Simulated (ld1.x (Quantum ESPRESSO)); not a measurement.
# A TM potential for Os, from input to tests

Do these settings give a usable potential? It is generated, then checked for transferability, scattering, ghosts and hardness.

The numbers are computed with ld1.x (Quantum ESPRESSO) 7.5 (PBE, scalar-relativistic, spin-unpolarised reference atom).

### Step 1. The atom and the settings

Typed settings, in words:

```
element                        : osmium (Os, Z = 76)
type                           : norm-conserving Troullier–Martins (Kleinman–Bylander form)
frozen core                    : [Kr] 4d10 4f14
valence charge                 : 16
reference configuration        : 5s2 5p6 5d6 6s2 6p0
partial waves                  : 5p (bound): rc 1.25 bohr; 5d (bound): rc 1.85 bohr; 5s (bound): rc 1.25 bohr
occupied shells without a wave : 6s
local potential                : the s channel
core correction                : not asked for
```

An earlier all-electron run gives the scale for the radii.

All-electron outer shells of the reference configuration (PBE, scalar-relativistic, ld1.x):

```tsv
shell	level (eV)	outermost node (bohr)	outermost maximum (bohr)
4d	-272.86	0.21	0.44
5s	-91.55	0.51	0.91
4f	-51.98	–	0.40
5p	-50.84	0.55	1.03
5d	-6.25	0.60	1.36
6s	-6.15	1.20	2.48
6p	-1.27	1.44	3.56
```

### Step 2. Generating the potential

File Os.in:

```
 &input
   title='Os', zed=76., rel=1, dft='PBE', iswitch=3,
   config='[Xe] 4f14 5d6 6s2 6p0',
   nld=3, rlderiv=2.00, eminld=-9.0, emaxld=5.0, deld=0.04
 /
 &inputp
   pseudotype=2, tm=.true., lloc=0,
   nlcc=.false.,
   file_pseudopw='Os.UPF', file_wfcaegen='ae.wfc', file_wfcncgen='nc.wfc', file_beta='beta', file_chi='chi'
 /
3
5P  2  1   6.00   0.00  1.25  1.25  0.0
5D  3  2   6.00   0.00  1.85  1.85  0.0
5S  1  0   2.00   0.00  1.25  1.25  0.0
 &test
   configts(1)='5s2 5p6 5d6 6s2 6p0'
 /
```

On the command line:

```
$ ld1.x < Os.in > Os.out
```

What the program wrote to Os.out (without the banner and most projector matrices):

```text
     Program LD1 v.7.5
     --------------------------- All-electron run ----------------------------

     Os
     scalar relativistic calculation

     atomic number is 76.00
     dft =PBE   lsd =0 sic =0 latt =0  beta=0.20 tr2=1.0E-14
     Exchange-correlation= PBE
                           (   1   4   3   4   0   0   0)
     mesh =1275 r(mesh) =  98.91557 a.u. xmin = -7.00 dx = 0.01250
     1 Ry =  13.60569312 eV, c = 137.03599908

     n l     nl                  e(Ry)          e(Ha)          e(eV)
     1 0     1S 1( 2.00)     -5430.1462     -2715.0731    -73880.9027
     2 0     2S 1( 2.00)      -945.6987      -472.8494    -12866.8869
     2 1     2P 1( 6.00)      -823.3600      -411.6800    -11202.3830
     3 0     3S 1( 2.00)      -220.0785      -110.0393     -2994.3208
     3 1     3P 1( 6.00)      -184.1637       -92.0819     -2505.6750
     4 0     4S 1( 2.00)       -46.4449       -23.2225      -631.9155
     4 1     4P 1( 6.00)       -34.6678       -17.3339      -471.6795
     3 2     3D 1(10.00)      -144.0773       -72.0387     -1960.2717
     5 0     5S 1( 2.00)        -6.7289        -3.3645       -91.5514
     5 1     5P 1( 6.00)        -3.7366        -1.8683       -50.8392
     4 2     4D 1(10.00)       -20.0549       -10.0275      -272.8609
     4 3     4F 1(14.00)        -3.8204        -1.9102       -51.9789
     5 2     5D 1( 6.00)        -0.4597        -0.2299        -6.2549
     6 0     6S 1( 2.00)        -0.4518        -0.2259        -6.1465
     6 1     6P 1( 0.00)        -0.0933        -0.0466        -1.2693

     final scf error:  2.4E-15 reached in  25 iterations

     Etot =  -34507.716204 Ry,  -17253.858102 Ha, -469501.397053 eV

     Ekin =   38256.971299 Ry,   19128.485650 Ha,  520512.611315 eV
     Encl =  -85532.524044 Ry,  -42766.262022 Ha,-1163729.274171 eV
     Eh   =   13444.156886 Ry,    6722.078443 Ha,  182917.072883 eV
     Exc  =    -676.320346 Ry,    -338.160173 Ha,   -9201.807080 eV

     normalization and overlap integrals

     s(1S/1S) =  1.000000  <r> =   0.0177  <r2> =    0.0004  r(max) =   0.0110
     s(2S/2S) =  1.000000  <r> =   0.0749  <r2> =    0.0066  r(max) =   0.0636
     s(2P/2P) =  1.000000  <r> =   0.0673  <r2> =    0.0055  r(max) =   0.0520
     s(3S/3S) =  1.000000  <r> =   0.1939  <r2> =    0.0430  r(max) =   0.1794
     s(3P/3P) =  1.000000  <r> =   0.1945  <r2> =    0.0439  r(max) =   0.1772
     s(4S/4S) =  1.000000  <r> =   0.4318  <r2> =    0.2104  r(max) =   0.4042
     s(4P/4P) =  1.000000  <r> =   0.4594  <r2> =    0.2400  r(max) =   0.4250
     s(3D/3D) =  1.000000  <r> =   0.1762  <r2> =    0.0364  r(max) =   0.1450
     s(5S/5S) =  1.000000  <r> =   1.0059  <r2> =    1.1360  r(max) =   0.9110
     s(5P/5P) =  1.000000  <r> =   1.1696  <r2> =    1.5498  r(max) =   1.0323
     s(4D/4D) =  1.000000  <r> =   0.4890  <r2> =    0.2767  r(max) =   0.4357
     s(4F/4F) =  1.000000  <r> =   0.5565  <r2> =    0.3822  r(max) =   0.4042
     s(5D/5D) =  1.000000  <r> =   1.8168  <r2> =    3.9997  r(max) =   1.3590
     s(6S/6S) =  1.000000  <r> =   2.9803  <r2> =   10.1824  r(max) =   2.4763
     s(6P/6P) =  1.000000  <r> =   4.6965  <r2> =   26.2011  r(max) =   3.5582

     ------------------------ End of All-electron run ------------------------

     --------------------- Generating NC pseudopotential ---------------------

      Generating local pot.: lloc=0, matching radius rcloc =   1.2500

      Wfc   5P  rcut= 1.245  Using Troullier-Martins method

      Wfc   5D  rcut= 1.858  Using Troullier-Martins method

     ------------------- End of pseudopotential generation -------------------

     [... the all-electron block is printed once more ...]


     Computing logarithmic derivative in   1.98980
     Computing logarithmic derivative in   1.98980
     Computing the partial wave expansion
       no projector for channel:   0
     R is outside the sphere for l=    1 j= 0.00
     R is outside the sphere for l=    2 j= 0.00

     ---------------------- Testing the pseudopotential ----------------------

     Os
     scalar relativistic calculation

     atomic number is 76.00   valence charge is 16.00
     dft =PBE   lsd =0 sic =0 latt =0  beta=0.20 tr2=1.0E-14
     mesh =1275 r(mesh) =  98.91557 xmin = -7.00 dx = 0.01250

     n l     nl             e AE (Ry)        e PS (Ry)    De AE-PS (Ry)
     1 0     5S   1( 2.00)       -6.72891       -6.72895        0.00004
     2 1     5P   1( 6.00)       -3.73661       -3.73667        0.00006
     3 2     5D   1( 6.00)       -0.45972       -0.45973        0.00000
     2 0     6S   1( 2.00)       -0.45176       -0.47556        0.02380  !
     3 1     6P   1( 0.00)       -0.09329       -0.09461        0.00131

     eps = 4.3E-15  iter = 22

     Etot =  -34507.716204 Ry,  -17253.858102 Ha, -469501.397053 eV
     Etotps =  -183.033040 Ry,     -91.516520 Ha,   -2490.291368 eV

     Ekin =      56.241166 Ry,      28.120583 Ha,     765.200049 eV
     Encl =    -374.783961 Ry,    -187.391980 Ha,   -5099.195555 eV
     Ehrt =     148.996363 Ry,      74.498181 Ha,    2027.198787 eV
     Ecxc =     -18.469585 Ry,      -9.234793 Ha,    -251.291508 eV
     Epseu=       4.982977 Ry,       2.491489 Ha,      67.796859 eV

     ---------------------- End of pseudopotential test ----------------------
```

It took 4.2 s on 1 thread of Intel Xeon Platinum 8259CL at 2.50GHz, shared host. (Generation and the later configuration tests together.)

Partial waves on a coarse radial grid (AE all-electron, PS pseudo):

| r (bohr) | 5d AE | 5d PS | 5s AE | 5s PS |
| --- | --- | --- | --- | --- |
| 0.093 | 0.2339 | 0.0014 | 0.1136 | 0.0722 |
| 0.185 | 0.0709 | 0.0111 | 0.2765 | 0.1502 |
| 0.278 | -0.2525 | 0.0360 | -0.4643 | 0.2426 |
| 0.370 | -0.3693 | 0.0801 | -0.6310 | 0.3545 |
| 0.463 | -0.2871 | 0.1455 | -0.2611 | 0.4937 |
| 0.555 | -0.1049 | 0.2285 | 0.2600 | 0.6568 |
| 0.648 | 0.1058 | 0.3254 | 0.7111 | 0.8357 |
| 0.740 | 0.3001 | 0.4267 | 1.0067 | 1.0012 |
| 0.833 | 0.4647 | 0.5265 | 1.1573 | 1.1223 |
| 0.925 | 0.5914 | 0.6153 | 1.1917 | 1.1700 |
| 1.018 | 0.6847 | 0.6895 | 1.1480 | 1.1416 |
| 1.110 | 0.7468 | 0.7445 | 1.0579 | 1.0572 |
| 1.203 | 0.7844 | 0.7809 | 0.9435 | 0.9434 |
| 1.295 | 0.8018 | 0.7993 | 0.8230 | 0.8230 |
| 1.388 | 0.8040 | 0.8027 | 0.7042 | 0.7042 |
| 1.480 | 0.7948 | 0.7943 | 0.5953 | 0.5953 |
| 1.573 | 0.7770 | 0.7769 | 0.4970 | 0.4970 |
| 1.665 | 0.7536 | 0.7536 | 0.4122 | 0.4122 |
| 1.758 | 0.7260 | 0.7260 | 0.3388 | 0.3388 |
| 1.850 | 0.6962 | 0.6962 | 0.2775 | 0.2775 |
| 1.943 | 0.6647 | 0.6647 | 0.2257 | 0.2257 |
| 2.035 | 0.6329 | 0.6329 | 0.1833 | 0.1833 |
| 2.128 | 0.6008 | 0.6008 | 0.1480 | 0.1480 |
| 2.220 | 0.5695 | 0.5695 | 0.1195 | 0.1195 |
| 2.313 | 0.5386 | 0.5386 | 0.0960 | 0.0960 |
| 2.405 | 0.5089 | 0.5089 | 0.0772 | 0.0772 |

### Step 3. Transferability test

File Os.test.in:

```
 &input
   title='Os', zed=76., rel=1, dft='PBE', iswitch=2,
   config='[Xe] 4f14 5d6 6s2 6p0'
 /
 &test
   file_pseudo='Os.UPF', nconf=8,
   configts(1)='5s2 5p6 5d6 6s2 6p0',
   configts(2)='5s2 5p6 5d6 6s1 6p0',
   configts(3)='5s2 5p6 5d6 6s0 6p0',
   configts(4)='5s2 5p6 5d5 6s0 6p0',
   configts(5)='5s2 5p6 5d5 6s2 6p0',
   configts(6)='5s2 5p6 5d6 6s1.5 6p0',
   configts(7)='5s1 5p6 5d6 6s2 6p0',
   configts(8)='5s2 5p6 5d4 6s0 6p0'
 /
```

On the command line:

```
$ ld1.x < Os.test.in > Os.test.out
```

Os.test.out, the pseudopotential blocks:

```text
     ---------------------- Testing the pseudopotential ----------------------

     Os
     scalar relativistic calculation

     atomic number is 76.00   valence charge is 16.00
     dft =PBE   lsd =0 sic =0 latt =0  beta=0.20 tr2=1.0E-14
     mesh =1275 r(mesh) =  98.91557 xmin = -7.00 dx = 0.01250

     n l     nl             e AE (Ry)        e PS (Ry)    De AE-PS (Ry)
     1 0     5S   1( 2.00)       -6.72891       -6.72895        0.00004
     2 1     5P   1( 6.00)       -3.73661       -3.73667        0.00006
     3 2     5D   1( 6.00)       -0.45972       -0.45973        0.00000
     2 0     6S   1( 2.00)       -0.45176       -0.47556        0.02380  !
     3 1     6P   1( 0.00)       -0.09329       -0.09461        0.00131

     eps = 4.3E-15  iter = 22

     Etot =  -34507.716204 Ry,  -17253.858102 Ha, -469501.397053 eV
     Etotps =  -183.033040 Ry,     -91.516520 Ha,   -2490.291368 eV

     Ekin =      56.241166 Ry,      28.120583 Ha,     765.200049 eV
     Encl =    -374.783961 Ry,    -187.391980 Ha,   -5099.195555 eV
     Ehrt =     148.996363 Ry,      74.498181 Ha,    2027.198787 eV
     Ecxc =     -18.469585 Ry,      -9.234793 Ha,    -251.291508 eV
     Epseu=       4.982977 Ry,       2.491489 Ha,      67.796859 eV

     ---------------------- End of pseudopotential test ----------------------

     ---------------------- Testing the pseudopotential ----------------------

     Os
     [...]
     n l     nl             e AE (Ry)        e PS (Ry)    De AE-PS (Ry)
     1 0     5S   1( 2.00)       -7.32049       -7.33450        0.01401  !
     2 1     5P   1( 6.00)       -4.33036       -4.34358        0.01322  !
     3 2     5D   1( 6.00)       -1.03916       -1.04948        0.01032  !
     2 0     6S   1( 1.00)       -0.96585       -1.00116        0.03531  !
     3 1     6P   1( 0.00)       -0.52175       -0.52870        0.00696  !

     eps = 9.2E-15  iter = 18

     Etot =  -34507.012330 Ry,  -17253.506165 Ha, -469491.820349 eV
     Etotps =  -182.299437 Ry,     -91.149719 Ha,   -2480.310201 eV
     dEtot_ae =       0.703875 Ry
     dEtot_ps =       0.733602 Ry,   Delta E=      -0.029727 Ry

     [...]
     ---------------------- End of pseudopotential test ----------------------

     ---------------------- Testing the pseudopotential ----------------------

     Os
     [...]
     n l     nl             e AE (Ry)        e PS (Ry)    De AE-PS (Ry)
     1 0     5S   1( 2.00)       -7.98976       -8.02074        0.03098  !
     2 1     5P   1( 6.00)       -5.00008       -5.02888        0.02880  !
     3 2     5D   1( 6.00)       -1.68483       -1.70684        0.02201  !
     2 0     6S   1( 0.00)       -1.52855       -1.57687        0.04832  !
     3 1     6P   1( 0.00)       -1.01023       -1.02441        0.01418  !

     eps = 6.7E-15  iter = 22

     Etot =  -34505.769134 Ry,  -17252.884567 Ha, -469474.905810 eV
     Etotps =  -181.014160 Ry,     -90.507080 Ha,   -2462.823118 eV
     dEtot_ae =       1.947070 Ry
     dEtot_ps =       2.018879 Ry,   Delta E=      -0.071809 Ry

     [...]
     ---------------------- End of pseudopotential test ----------------------

     ---------------------- Testing the pseudopotential ----------------------

     Os
     [...]
     n l     nl             e AE (Ry)        e PS (Ry)    De AE-PS (Ry)
     1 0     5S   1( 2.00)       -8.98368       -9.02043        0.03675  !
     2 1     5P   1( 6.00)       -5.97399       -6.00780        0.03382  !
     3 2     5D   1( 5.00)       -2.57129       -2.59723        0.02594  !
     2 0     6S   1( 0.00)       -2.23706       -2.29896        0.06189  !
     3 1     6P   1( 0.00)       -1.62213       -1.64116        0.01902  !

     eps = 9.7E-15  iter = 18

     Etot =  -34503.648948 Ry,  -17251.824474 Ha, -469446.059214 eV
     Etotps =  -178.869618 Ry,     -89.434809 Ha,   -2433.645138 eV
     dEtot_ae =       4.067256 Ry
     dEtot_ps =       4.163421 Ry,   Delta E=      -0.096165 Ry

     [...]
     ---------------------- End of pseudopotential test ----------------------

     ---------------------- Testing the pseudopotential ----------------------

     Os
     [...]
     n l     nl             e AE (Ry)        e PS (Ry)    De AE-PS (Ry)
     1 0     5S   1( 2.00)       -7.54128       -7.54115       -0.00013
     2 1     5P   1( 6.00)       -4.53571       -4.53605        0.00034
     3 2     5D   1( 5.00)       -1.19014       -1.19133        0.00119
     2 0     6S   1( 2.00)       -1.04202       -1.07595        0.03392  !
     3 1     6P   1( 0.00)       -0.56681       -0.57098        0.00417

     eps = 7.0E-15  iter = 20

     Etot =  -34506.901985 Ry,  -17253.450992 Ha, -469490.319033 eV
     Etotps =  -182.218073 Ry,     -91.109036 Ha,   -2479.203183 eV
     dEtot_ae =       0.814219 Ry
     dEtot_ps =       0.814967 Ry,   Delta E=      -0.000747 Ry

     [...]
     ---------------------- End of pseudopotential test ----------------------

     ---------------------- Testing the pseudopotential ----------------------

     Os
     [...]
     n l     nl             e AE (Ry)        e PS (Ry)    De AE-PS (Ry)
     1 0     5S   1( 2.00)       -7.01393       -7.02063        0.00670  !
     2 1     5P   1( 6.00)       -4.02287       -4.02926        0.00639  !
     3 2     5D   1( 6.00)       -0.74007       -0.74512        0.00505  !
     2 0     6S   1( 1.50)       -0.70182       -0.73123        0.02941  !
     3 1     6P   1( 0.00)       -0.29791       -0.30185        0.00394

     eps = 6.5E-15  iter = 21

     Etot =  -34507.428566 Ry,  -17253.714283 Ha, -469497.483530 eV
     Etotps =  -182.731990 Ry,     -91.365995 Ha,   -2486.195375 eV
     dEtot_ae =       0.287639 Ry
     dEtot_ps =       0.301050 Ry,   Delta E=      -0.013411 Ry

     [...]
     ---------------------- End of pseudopotential test ----------------------

     ---------------------- Testing the pseudopotential ----------------------

     Os
     [...]
     n l     nl             e AE (Ry)        e PS (Ry)    De AE-PS (Ry)
     1 0     5S   1( 1.00)       -7.74906       -7.75646        0.00740  !
     2 1     5P   1( 6.00)       -4.70542       -4.70854        0.00312
     3 2     5D   1( 6.00)       -1.28056       -1.28044       -0.00012
     2 0     6S   1( 2.00)       -1.06091       -1.09922        0.03831  !
     3 1     6P   1( 0.00)       -0.57271       -0.57684        0.00414

     eps = 3.2E-16  iter = 16

     Etot =  -34500.496707 Ry,  -17250.248354 Ha, -469403.170790 eV
     Etotps =  -175.804336 Ry,     -87.902168 Ha,   -2391.939848 eV
     dEtot_ae =       7.219497 Ry
     dEtot_ps =       7.228703 Ry,   Delta E=      -0.009206 Ry

     [...]
     ---------------------- End of pseudopotential test ----------------------

     ---------------------- Testing the pseudopotential ----------------------

     Os
     [...]
     n l     nl             e AE (Ry)        e PS (Ry)    De AE-PS (Ry)
     1 0     5S   1( 2.00)      -10.07373      -10.11702        0.04329  !
     2 1     5P   1( 6.00)       -7.03728       -7.07651        0.03924  !
     3 2     5D   1( 4.00)       -3.53974       -3.56965        0.02992  !
     2 0     6S   1( 0.00)       -3.00644       -3.08432        0.07788  !
     3 1     6P   1( 0.00)       -2.29967       -2.32412        0.02446  !

     eps = 3.3E-15  iter = 18

     Etot =  -34500.600339 Ry,  -17250.300169 Ha, -469404.580771 eV
     Etotps =  -175.792411 Ry,     -87.896205 Ha,   -2391.777596 eV
     dEtot_ae =       7.115865 Ry
     dEtot_ps =       7.240629 Ry,   Delta E=      -0.124763 Ry

     [...]
     ---------------------- End of pseudopotential test ----------------------
```

The tests as a table, with energies relative to 5s2 5p6 5d6 6s2 6p0.

| valence configuration | charge | ΔE all-electron (eV) | error AE − PS (meV) |
| --- | --- | --- | --- |
| 5s2 5p6 5d6 6s1 6p0 | +1 | 9.577 | -404 |
| 5s2 5p6 5d6 6s0 6p0 | +2 | 26.491 | -977 |
| 5s2 5p6 5d5 6s0 6p0 | +3 | 55.338 | -1308 |
| 5s2 5p6 5d5 6s2 6p0 | +1 | 11.078 | -10 |
| 5s2 5p6 5d6 6s1.5 6p0 | +0.5 | 3.914 | -182 |
| 5s1 5p6 5d6 6s2 6p0 | +1 | 98.226 | -125 |
| 5s2 5p6 5d4 6s0 6p0 | +4 | 96.816 | -1697 |

### Step 4. Does it scatter like the atom?

Taken from the files of the generation run. The phase is arctan(r·u′/u) with u = r·R, unwrapped, with energies in Ry. A pole is an energy at which the radial function vanishes at the test radius. The pseudo phase is shifted by a multiple of π to meet the all-electron one at the reference energy. Levels narrower than the energy grid can be missing from the poles. The last column is the largest difference on the grid between −1 and +1 Ry.

| channel | radius (bohr) | reference (Ry) | poles AE | poles PS | window around the reference with phases within 0.05 rad (Ry) | largest difference near zero (rad) |
| --- | --- | --- | --- | --- | --- | --- |
| s | 1.99 | -6.73 | -6.53 | -6.53 | below -0.6 | 0.253 |
| p | 1.99 | -3.74 | -3.22 | -3.22 | below 2.0 | 0.011 |
| d | 1.99 | -0.46 | 1.23 | 1.22 | the whole range | 0.001 |

Phases (rad) along the scan:

| E (Ry) | s AE | s PS | d AE | d PS |
| --- | --- | --- | --- | --- |
| -9.00 | 1.358 | 1.358 | 1.397 | 1.396 |
| -8.52 | 1.341 | 1.341 | 1.391 | 1.391 |
| -8.04 | 1.314 | 1.314 | 1.385 | 1.385 |
| -7.56 | 1.256 | 1.256 | 1.378 | 1.378 |
| -7.08 | 0.939 | 0.937 | 1.371 | 1.371 |
| -6.60 | -1.523 | -1.523 | 1.363 | 1.362 |
| -6.12 | -1.686 | -1.687 | 1.353 | 1.353 |
| -5.64 | -1.735 | -1.736 | 1.342 | 1.341 |
| -5.16 | -1.764 | -1.765 | 1.328 | 1.328 |
| -4.68 | -1.788 | -1.789 | 1.312 | 1.312 |
| -4.20 | -1.810 | -1.812 | 1.293 | 1.292 |
| -3.72 | -1.834 | -1.836 | 1.268 | 1.267 |
| -3.24 | -1.861 | -1.864 | 1.234 | 1.234 |
| -2.76 | -1.892 | -1.897 | 1.186 | 1.186 |
| -2.28 | -1.932 | -1.939 | 1.112 | 1.112 |
| -1.80 | -1.983 | -1.995 | 0.981 | 0.980 |
| -1.32 | -2.053 | -2.073 | 0.690 | 0.689 |
| -0.84 | -2.155 | -2.192 | -0.065 | -0.066 |
| -0.36 | -2.316 | -2.387 | -0.943 | -0.943 |
| 0.12 | -2.586 | -2.731 | -1.303 | -1.304 |
| 0.60 | -3.030 | -3.270 | -1.461 | -1.461 |
| 1.08 | -3.568 | -3.800 | -1.550 | -1.551 |
| 1.56 | -3.972 | -4.133 | -1.610 | -1.612 |
| 2.04 | -4.213 | -4.322 | -1.658 | -1.659 |
| 2.52 | -4.357 | -4.439 | -1.699 | -1.702 |
| 3.00 | -4.452 | -4.516 | -1.740 | -1.743 |
| 3.48 | -4.517 | -4.572 | -1.782 | -1.787 |
| 3.96 | -4.565 | -4.614 | -1.831 | -1.839 |
| 4.44 | -4.603 | -4.648 | -1.893 | -1.904 |
| 4.92 | -4.633 | -4.677 | -1.976 | -1.995 |

### Step 5. Plane-wave convergence, by spherical Bessel functions

This step uses the generator's waves and projectors in a separate script. Basis: spherical Bessel functions vanishing at 20 bohr, q² up to the cutoff; potential fixed at the reference.

All-electron valence levels (Ry): 5p -3.7366, 6p -0.0933, 5d -0.4597, 5s -6.7289, 6s -0.4518. The lowest levels of each channel (Ry) by cutoff; the last column sums, over occupied levels, occupation times the distance from the level at 400 Ry. A positive value at high cutoff is not a bound level.

| cutoff (Ry) | p #1 | p #2 | d #1 | s #1 | s #2 | f #1 | Σ f·Δε (mRy) |
| --- | --- | --- | --- | --- | --- | --- | --- |
| 8 | -2.7840 | -0.0451 | -0.0491 | -5.8545 | -0.3797 | 0.1125 | 10120.7 |
| 18 | -3.5705 | -0.0861 | -0.3760 | -6.1054 | -0.4026 | 0.1125 | 2892.2 |
| 30 | -3.6032 | -0.0878 | -0.4533 | -6.5412 | -0.4455 | 0.1125 | 1274.9 |
| 50 | -3.7152 | -0.0931 | -0.4596 | -6.6830 | -0.4718 | 0.1125 | 228.9 |
| 70 | -3.7314 | -0.0944 | -0.4597 | -6.7007 | -0.4725 | 0.1125 | 94.4 |
| 110 | -3.7353 | -0.0945 | -0.4597 | -6.7268 | -0.4753 | 0.1125 | 12.6 |
| 120 | -3.7361 | -0.0945 | -0.4597 | -6.7270 | -0.4754 | 0.1125 | 7.7 |
| 160 | -3.7365 | -0.0946 | -0.4597 | -6.7283 | -0.4755 | 0.1125 | 2.4 |
| 200 | -3.7366 | -0.0946 | -0.4597 | -6.7289 | -0.4755 | 0.1125 | 0.4 |
| 260 | -3.7367 | -0.0946 | -0.4597 | -6.7289 | -0.4756 | 0.1125 | 0.1 |
| 400 | -3.7367 | -0.0946 | -0.4597 | -6.7289 | -0.4756 | 0.1125 | 0.0 |

The sum stays within 10 mRy from 120 Ry and within 1 mRy from 200 Ry. The sum leaves out empty levels, which can need more. Ghost test: no level below the all-electron spectrum of its channel (p, d, s, f tested).

### Step 6. Summary of results

| quantity | value |
| --- | --- |
| cutoffs for 10 and 1 mRy, occupied levels | 120 Ry and 200 Ry |
| bound ghosts | none found |
| largest miss of a reference level | 324 meV (6s) |
| largest test error (AE − PS) | -1697 meV, for 5s2 5p6 5d4 6s0 6p0 |
| largest phase difference near zero energy, channels read | 0.253 rad |

What this shows: Already in the reference configuration the 6s level is off by 324 meV; it has no partial wave or projector of its own. By total energies transferability is poor: the largest error is 1697 meV on 96.8 eV, for 5s2 5p6 5d4 6s0 6p0. That test lies far up in energy; among those under 40 eV, nearer to bonding, the largest error is 977 meV. By its cutoff, 120 Ry for the looser tolerance, it is hard. The slowest occupied level is 5s: taken alone it needs 160 Ry to come within 1 mRy, against 120 Ry for 5p. The Bessel-basis test finds no level below the valence levels. Of the channels read, s scatters worst near zero energy, by up to 0.25 rad. 
